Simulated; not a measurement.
# Ge2H5F: geometry optimisation

The task: find the minimum of Ge2H5F nearest to the start.

The runs use an electronic-structure code; RKS wB97X-V/def2-SVP.

### Step 1. Starting geometry

SMILES `[F][GeH2][GeH3]`, 8 atoms, charge 0, spin multiplicity 1.

Atoms are counted from 1 here; the program's logs count them from 0.

Bond lengths: F1–Ge2 1.770 Å, Ge2–Ge3 2.437 Å, Ge2–H4 1.555 Å, Ge2–H5 1.555 Å, Ge3–H6 1.549 Å, Ge3–H7 1.552 Å, Ge3–H8 1.549 Å. Angles: F1–Ge2–Ge3 106.5°, F1–Ge2–H4 106.0°, F1–Ge2–H5 106.0°, Ge3–Ge2–H4 113.6°, Ge3–Ge2–H5 113.6°, H4–Ge2–H5 110.6°, Ge2–Ge3–H6 110.0°, Ge2–Ge3–H7 109.5°, Ge2–Ge3–H8 109.9°, H6–Ge3–H7 109.0°, H6–Ge3–H8 109.4°, H7–Ge3–H8 109.0°.

Geometry (Å):

```
atom     x (Å)     y (Å)     z (Å)
  F1  -1.97184   1.17620  -0.52004
 Ge2  -0.40770   0.50485  -1.00571
 Ge3   0.53179  -0.56569   0.97167
  H4  -0.70930  -0.48633  -2.16544
  H5   0.43273   1.70808  -1.51981
  H6   0.72957   0.48085   2.09622
  H7   1.90628  -1.19340   0.61694
  H8  -0.41933  -1.68167   1.47047
```

### Step 2. Relaxation

input.yaml reads:

```yaml
crystal:
  periodic: [false, false, false]
  atoms:
    - { symbol: F, position_ang: [-1.971842, 1.176201, -0.520035] }
    - { symbol: Ge, position_ang: [-0.407696, 0.504853, -1.00571] }
    - { symbol: Ge, position_ang: [0.531793, -0.565689, 0.971675] }
    - { symbol: H, position_ang: [-0.709297, -0.48633, -2.165443] }
    - { symbol: H, position_ang: [0.432727, 1.708083, -1.51981] }
    - { symbol: H, position_ang: [0.729569, 0.480849, 2.096218] }
    - { symbol: H, position_ang: [1.90628, -1.193397, 0.616937] }
    - { symbol: H, position_ang: [-0.419334, -1.681669, 1.470469] }
basis:
  gaussian: { orbitals: def2-SVP }
hamiltonian:
  xc: { name: wB97X-V }
output:
  forces: true
relax:
  f_tol: 0.003
  max_steps: 120
```

On the command line:

```console
dft run input.yaml --threads 1 --pin off --max-ram 2560MiB --backend cpu --events-out ev --progress --plain --runs-dir out
```

The program printed:

```text
Warning: RAYON_NUM_THREADS=1 ignored (pool sized by the plan → 1); use --threads N
The last accepted step is kept in <dir> (removed where the run ends without a failure and the disk answers)
Engine: dft, x86_64-unknown-linux-gnu
Functional definition: wB97X-V
  parameter omega = 0.3/bohr
  parameter cx = 0.167
  parameter cx1 = 0.603
  parameter cx2 = 1.194
  parameter css0 = 0.556
  parameter css1 = -0.257
  parameter cos0 = 1.219
  parameter cos1 = -1.850
  parameter b = 6.0
  parameter c = 0.01
  exchange = spin_sum(e_x_unif_sr(omega)*poly(b97_u_x, 1 - cx, cx1, cx2)) + cx*exact_x_sr(omega) + exact_x_lr(omega)
  correlation = spin_sum(e_c_pw_same_spin*poly(b97_u_same, css0, css1))
      + integral(e_c_pw_opposite_spin*poly(b97_u_opposite, cos0, cos1)) + vv10(b, c)
1095 factors; integrals over basis functions are off by at most 3.1e-4 eV
299 factors; integrals over basis functions are off by at most 5.0e-7 eV
mean field evaluation 1: about -115805.8042 eV, gradient 3.6e1 eV
mean field evaluation 2: about -115805.3081 eV, gradient 4.4e1 eV
mean field evaluation 4: about -115807.9215 eV, gradient 1.4e0 eV
mean field evaluation 8: about -115807.9329 eV, gradient 1.7e-2 eV
mean field -115807.93292394 eV, -4255.8630375185 hartree, gradient 5.7e-5 eV, S^2 0.000000; 0 other end points of the search recorded, 0 dependent functions left out
the calculation of the forces begins
reference -115807.93292219 eV, -4255.8630374543 hartree; 39, 39 occupied and 64, 64 virtual orbitals, 1095 factors
relax step   1: F+E_penalty+E_count = -115807.93292394 eV  Δ(F+E_penalty+E_count) = +0.000e0 eV  max|allowed force component| = 4.726e-1 eV/Å  Δτ_max = 0.0000 Å  (25 SCF iters, accepted)
these checks for a lower state are left out or cut short: starts, cluster_reference, orbital_swaps, neighbouring_geometries, increment
1095 factors; integrals over basis functions are off by at most 3.0e-4 eV
299 factors; integrals over basis functions are off by at most 4.9e-7 eV
mean field evaluation 16: about -115807.9367 eV, gradient 2.0e0 eV
mean field -115807.95061400 eV, -4255.8636876164 hartree, gradient 6.0e-5 eV, S^2 0.000000; 0 other end points of the search recorded, 0 dependent functions left out
the calculation of the forces begins
reference -115807.95061226 eV, -4255.8636875524 hartree; 39, 39 occupied and 64, 64 virtual orbitals, 1095 factors
relax step   2: F+E_penalty+E_count = -115807.95061400 eV  Δ(F+E_penalty+E_count) = -1.769e-2 eV  max|allowed force component| = 2.204e-1 eV/Å  Δτ_max = 0.0444 Å  (27 SCF iters, accepted)
these checks for a lower state are left out or cut short: starts, cluster_reference, orbital_swaps, neighbouring_geometries, increment
1095 factors; integrals over basis functions are off by at most 3.0e-4 eV
299 factors; integrals over basis functions are off by at most 4.9e-7 eV
mean field -115807.95073435 eV, -4255.8636920390 hartree, gradient 5.5e-5 eV, S^2 0.000000; 0 other end points of the search recorded, 0 dependent functions left out
the calculation of the forces begins
reference -115807.95073261 eV, -4255.8636919749 hartree; 39, 39 occupied and 64, 64 virtual orbitals, 1095 factors
relax step   3: F+E_penalty+E_count = -115807.95073435 eV  Δ(F+E_penalty+E_count) = -1.203e-4 eV  max|allowed force component| = 9.661e-2 eV/Å  Δτ_max = 0.0429 Å  (27 SCF iters, accepted)
these checks for a lower state are left out or cut short: starts, cluster_reference, orbital_swaps, neighbouring_geometries, increment
1095 factors; integrals over basis functions are off by at most 3.0e-4 eV
299 factors; integrals over basis functions are off by at most 4.9e-7 eV
mean field -115807.95227554 eV, -4255.8637486765 hartree, gradient 5.6e-5 eV, S^2 0.000000; 0 other end points of the search recorded, 0 dependent functions left out
the calculation of the forces begins
reference -115807.95227379 eV, -4255.8637486124 hartree; 39, 39 occupied and 64, 64 virtual orbitals, 1095 factors
relax step   4: F+E_penalty+E_count = -115807.95227554 eV  Δ(F+E_penalty+E_count) = -1.541e-3 eV  max|allowed force component| = 5.395e-2 eV/Å  Δτ_max = 0.0247 Å  (27 SCF iters, accepted)
these checks for a lower state are left out or cut short: starts, cluster_reference, orbital_swaps, neighbouring_geometries, increment
1095 factors; integrals over basis functions are off by at most 3.0e-4 eV
299 factors; integrals over basis functions are off by at most 4.9e-7 eV
mean field evaluation 32: about -115807.9524 eV, gradient 1.9e-1 eV
mean field -115807.95238959 eV, -4255.8637528678 hartree, gradient 6.9e-5 eV, S^2 0.000000; 0 other end points of the search recorded, 0 dependent functions left out
the calculation of the forces begins
reference -115807.95238784 eV, -4255.8637528037 hartree; 39, 39 occupied and 64, 64 virtual orbitals, 1095 factors
relax step   5: F+E_penalty+E_count = -115807.95238959 eV  Δ(F+E_penalty+E_count) = -1.140e-4 eV  max|allowed force component| = 2.284e-3 eV/Å  Δτ_max = 0.0021 Å  (22 SCF iters, accepted)
1095 factors; integrals over basis functions are off by at most 3.0e-4 eV
299 factors; integrals over basis functions are off by at most 4.9e-7 eV
mean field -115807.95238959 eV, -4255.8637528678 hartree, gradient 6.9e-5 eV, S^2 0.000000; 1 other end points of the search recorded, 0 dependent functions left out
the calculation of the forces begins
reference -115807.95238784 eV, -4255.8637528037 hartree; 39, 39 occupied and 64, 64 virtual orbitals, 1095 factors
Total energy: -115807.95238784 eV, -4255.8637528037 hartree
Atom 0 at    -1.947846     1.162528    -0.510250 Å, force     0.000228    -0.000126     0.000390 eV/Å
Atom 1 at    -0.401563     0.499279    -0.997626 Å, force    -0.000186     0.000138     0.000753 eV/Å
Atom 2 at     0.527069    -0.560864     0.963249 Å, force     0.000458     0.000470    -0.002284 eV/Å
Atom 3 at    -0.703648    -0.479924    -2.143010 Å, force    -0.000659    -0.000249    -0.000489 eV/Å
Atom 4 at     0.427362     1.689393    -1.506053 Å, force     0.000266     0.000436    -0.000551 eV/Å
Atom 5 at     0.719720     0.479249     2.074393 Å, force    -0.000591    -0.000944     0.000116 eV/Å
Atom 6 at     1.888869    -1.180751     0.611007 Å, force    -0.000084    -0.000195     0.001732 eV/Å
Atom 7 at    -0.417763    -1.666010     1.452591 Å, force     0.000567     0.000470     0.000334 eV/Å
Dipole moment:     0.392450    -0.187707    -0.057672 e Å
```

It took 71 s on 1 thread of AMD EPYC 7R43 (Zen 3), shared host; peak memory 0.34 GiB.

The steps of the relaxation:

```
step  energy from step 1 (eV)  largest force component (eV/Å)
   1                   0.0000                          0.4726
   2                  -0.0177                          0.2204
   3                  -0.0178                          0.0966
   4                  -0.0194                          0.0540
   5                  -0.0195                          0.0023
```

Bonds that changed most:

```
   bond  before (Å)  after (Å)  change (Å)
Ge2–Ge3       2.437      2.415      -0.022
 F1–Ge2       1.770      1.752      -0.018
 Ge2–H4       1.555      1.537      -0.018
 Ge2–H5       1.555      1.537      -0.018
 Ge3–H7       1.552      1.537      -0.015
 Ge3–H6       1.549      1.534      -0.015
 Ge3–H8       1.549      1.534      -0.015
```

### Step 3. Summary of results

| quantity | value |
| --- | --- |
| energy gained | 0.0195 eV |
| root mean square move | 0.022 Å |
| dipole moment | 2.11 D |

What this shows: Bond lengths: F1–Ge2 1.752 Å, Ge2–Ge3 2.415 Å, Ge2–H4 1.537 Å, Ge2–H5 1.537 Å, Ge3–H6 1.534 Å, Ge3–H7 1.537 Å, Ge3–H8 1.534 Å. Angles: F1–Ge2–Ge3 106.2°, F1–Ge2–H4 106.0°, F1–Ge2–H5 106.0°, Ge3–Ge2–H4 113.6°, Ge3–Ge2–H5 113.7°, H4–Ge2–H5 110.7°, Ge2–Ge3–H6 109.8°, Ge2–Ge3–H7 109.4°, Ge2–Ge3–H8 109.8°, H6–Ge3–H7 109.2°, H6–Ge3–H8 109.6°, H7–Ge3–H8 109.2°. No frequencies were computed here.
